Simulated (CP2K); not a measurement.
# C2H5AlFN (SMILES CC#[N+][AlH2-][F]) at AM1

What is the energy difference between two shapes of C2H5AlFN at AM1? 

Program for the calculation: CP2K 2026.2.

4 further runs of the same task are left out: 1 that didn't finish, 3 set aside as unsound or not needed.

## (1) The structure to begin with

C2H5AlFN: 10 atoms, total charge 0, spin state singlet. SMILES: `CC#[N+][AlH2-][F]`. The shape comes from GFN2-xTB, which is rough for such elements, and wasn't checked as a minimum.

Bond lengths: C1–C2 1.422 Å, C2–N3 1.144 Å, N3–Al4 2.010 Å, Al4–F5 1.659 Å, C1–H6 1.090 Å, C1–H7 1.090 Å, C1–H8 1.090 Å, Al4–H9 1.545 Å, Al4–H10 1.545 Å. Some angles: C1–C2–N3 179.7°, C2–N3–Al4 178.8°, N3–Al4–F5 97.4°, C2–C1–H6 109.4°, C2–C1–H7 109.4°, C2–C1–H8 109.5°, N3–Al4–H9 99.3°, N3–Al4–H10 99.3°, F5–Al4–H9 116.8°, F5–Al4–H10 116.5°.

## (2) The energy at AM1

molecule.inp reads:

```
&GLOBAL
 PROJECT molecule
 RUN_TYPE ENERGY
 PRINT_LEVEL MEDIUM
&END GLOBAL

&FORCE_EVAL
 METHOD QS
 &DFT
  &QS
   METHOD AM1
   EPS_DEFAULT 1.0E-10
   &SE
    &COULOMB
     CUTOFF [angstrom] 50
     RC_RANGE [angstrom] 0
    &END COULOMB
    &EXCHANGE
     CUTOFF [angstrom] 50
     RC_RANGE [angstrom] 0
    &END EXCHANGE
   &END SE
  &END QS
  &POISSON
   PERIODIC NONE
   POISSON_SOLVER ANALYTIC
  &END POISSON
  ! SCF settings
  &SCF
   SCF_GUESS ATOMIC
   EPS_SCF 1.0E-06
   MAX_SCF 150
   ADDED_MOS 8
   &DIAGONALIZATION
    ALGORITHM STANDARD
   &END DIAGONALIZATION
   &MIXING
    METHOD DIRECT_P_MIXING
    ALPHA 0.4
   &END MIXING
  &END SCF
  ! extra output
  &PRINT
   &MOMENTS
    PERIODIC F
    REFERENCE COM
    MAX_MOMENT 1
   &END MOMENTS
   &MO ON
    ENERGIES T
    OCCUPATION_NUMBERS T
    NDIGITS 6
    &EACH
     QS_SCF 0
    &END EACH
    ADD_LAST NUMERIC
   &END MO
   &HIRSHFELD OFF
   &END HIRSHFELD
  &END PRINT
 &END DFT
 &SUBSYS
  &CELL
   ABC 17.2 17.1 14.7
   PERIODIC NONE
  &END CELL
  &COORD
   C      7.048975     6.651450     7.254360
   C      7.913865     7.780460     7.258680
   N      8.608725     8.689750     7.268910
   Al     9.860485    10.262960     7.269560
   F      9.167085    11.089610     6.009030
   H      7.285085     6.010390     8.103530
   H      6.014545     6.986970     7.328240
   H      7.184035     6.093120     6.328090
   H      9.583515    10.800690     8.690970
   H     11.185455     9.528690     6.967130
  &END COORD
 &END SUBSYS
&END FORCE_EVAL
```

Command:

```bash
$ OMP_NUM_THREADS=1 cp2k.psmp -i molecule.inp -o molecule.out
```

The log of the run:

```text
CP2K| version string:                                       CP2K version 2026.2
[...]
 GLOBAL| Method name                                                        CP2K
[...]
 GLOBAL| Run type                                                         ENERGY
[...]
                             - Atoms:                                         10
[...]
                             - Spherical basis functions:                     25
[...]
 Number of electrons:                                                         28
[...]
     1 P_Mix/Diag. 0.40E+00    0.0     0.86118525       -32.3854385820 -3.24E+01
[...]
    18 DIIS/Diag.  0.78E-07    0.0     0.00000015       -39.2586501299 -1.56E-12
  *** SCF run converged in    18 steps ***
  Core-core repulsion energy [eV]:                           1702.41271102078008
  Core Hamiltonian energy [eV]:                             -1723.04079759607430
  Two-electron integral energy [eV]:                        -2095.30822360127468
  Electronic energy [eV]:                                   -2770.69490939671141
  Total energy [eV]:                                        -1068.28219837593156
  Atomic reference energy [eV]:                              1065.01693190091760
  Heat of formation [kcal/mol]:                               -75.29883969686840
[...]
 SE_DIPOLE| Moment [Debye]          3.76664422       6.16274269      -0.96210895
 SE_DIPOLE| Derivative [a.u.]       0.00000000       0.00000000       0.00000000
 ENERGY| Total FORCE_EVAL ( QS ) energy [hartree]            -39.258650129935980
[...]
```

Wall time 0.28 s (1 thread of Arm Neoverse V1, shared host).

## (3) The distorted shape

calc.inp reads:

```
&FORCE_EVAL
  METHOD QS
  &DFT
    CHARGE 0
    MULTIPLICITY 1
    # Quickstep
    &QS
      METHOD AM1
      EPS_DEFAULT 1.0E-10
      &SE
        &COULOMB
          CUTOFF [angstrom] 50
          RC_RANGE [angstrom] 0
        &END COULOMB
        &EXCHANGE
          CUTOFF [angstrom] 50
          RC_RANGE [angstrom] 0
        &END EXCHANGE
      &END SE
    &END QS
    &POISSON
      PERIODIC NONE
      POISSON_SOLVER ANALYTIC
    &END POISSON
    &SCF
      SCF_GUESS ATOMIC
      EPS_SCF 1.0E-06
      MAX_SCF 150
      ADDED_MOS 8
      &DIAGONALIZATION
        ALGORITHM STANDARD
      &END DIAGONALIZATION
      &MIXING
        METHOD DIRECT_P_MIXING
        ALPHA 0.4
      &END MIXING
    &END SCF
    # extra output
    &PRINT
      &MOMENTS
        PERIODIC F
        REFERENCE COM
        MAX_MOMENT 1
      &END MOMENTS
      &MO ON
        ENERGIES T
        OCCUPATION_NUMBERS T
        NDIGITS 6
        &EACH
          QS_SCF 0
        &END EACH
        ADD_LAST NUMERIC
      &END MO
      &HIRSHFELD OFF
      &END HIRSHFELD
    &END PRINT
  &END DFT
  # atoms, cell and kinds
  &SUBSYS
    &CELL
      ABC [angstrom] 17.2 17.2 14.7
      PERIODIC NONE
    &END CELL
    &COORD
      C      7.126782     6.737508     7.280451
      C      7.954299     7.764326     7.352048
      N      8.618460     8.846170     7.280824
      Al     9.701812    10.329970     7.249451
      F      9.181340    11.202420     5.988030
      H      7.284250     5.997580     8.095043
      H      6.009698     7.168560     7.355739
      H      7.209450     6.213292     6.261011
      H      9.581088    10.905772     8.711970
      H     11.190302     9.696652     6.965897
    &END COORD
  &END SUBSYS
&END FORCE_EVAL

&GLOBAL
  PROJECT_NAME calc
  RUN_TYPE ENERGY
  PRINT_LEVEL MEDIUM
&END GLOBAL
```

Command:

```bash
$ OMP_NUM_THREADS=1 cp2k.psmp calc.inp > calc.out
```

The log of the run:

```text
CP2K| version string:                                       CP2K version 2026.2
[...]
 GLOBAL| Method name                                                        CP2K
[...]
 GLOBAL| Run type                                                         ENERGY
[...]
                             - Atoms:                                         10
[...]
                             - Spherical basis functions:                     25
[...]
 Number of electrons:                                                         28
[...]
     1 P_Mix/Diag. 0.40E+00    0.0     0.76346153       -32.5273223414 -3.25E+01
[...]
    17 DIIS/Diag.  0.25E-06    0.0     0.00000039       -39.2216670837 -3.90E-12
  *** SCF run converged in    17 steps ***
  Core-core repulsion energy [eV]:                           1695.21657779839188
  Core Hamiltonian energy [eV]:                             -1720.53196316766343
  Two-electron integral energy [eV]:                        -2083.92090627655716
  Electronic energy [eV]:                                   -2762.49241630594179
  Total energy [eV]:                                        -1067.27583850755013
  Atomic reference energy [eV]:                              1065.01693190091760
  Heat of formation [kcal/mol]:                               -52.09162797725082
[...]
 SE_DIPOLE| Moment [Debye]          4.74792788       7.09350084      -0.97054907
 SE_DIPOLE| Derivative [a.u.]       0.00000000       0.00000000       0.00000000
 ENERGY| Total FORCE_EVAL ( QS ) energy [hartree]            -39.221667083660698
[...]
```

Run time: 0.28 s. Hardware: 1 thread of Arm Neoverse V1, shared host.

## (4) Results

Level: AM1.

```
                              quantity           value
             first shape: total energy    -39.25865 Eh
            first shape: dipole moment          7.29 D
              first shape: HOMO energy        -9.61 eV
              first shape: LUMO energy         0.24 eV
            first shape: HOMO–LUMO gap         9.85 eV
        first shape: heat of formation  -75.3 kcal/mol
         distorted shape: total energy    -39.22167 Eh
        distorted shape: dipole moment          8.59 D
          distorted shape: HOMO energy        -9.06 eV
          distorted shape: LUMO energy        -0.76 eV
        distorted shape: HOMO–LUMO gap         8.29 eV
    distorted shape: heat of formation  -52.1 kcal/mol
energy change with the atoms displaced        1.006 eV
```

With the atoms displaced the energy rises by 1.01 eV (97 kJ/mol). The first shape isn't relaxed at this level, so the change isn't measured from a minimum.
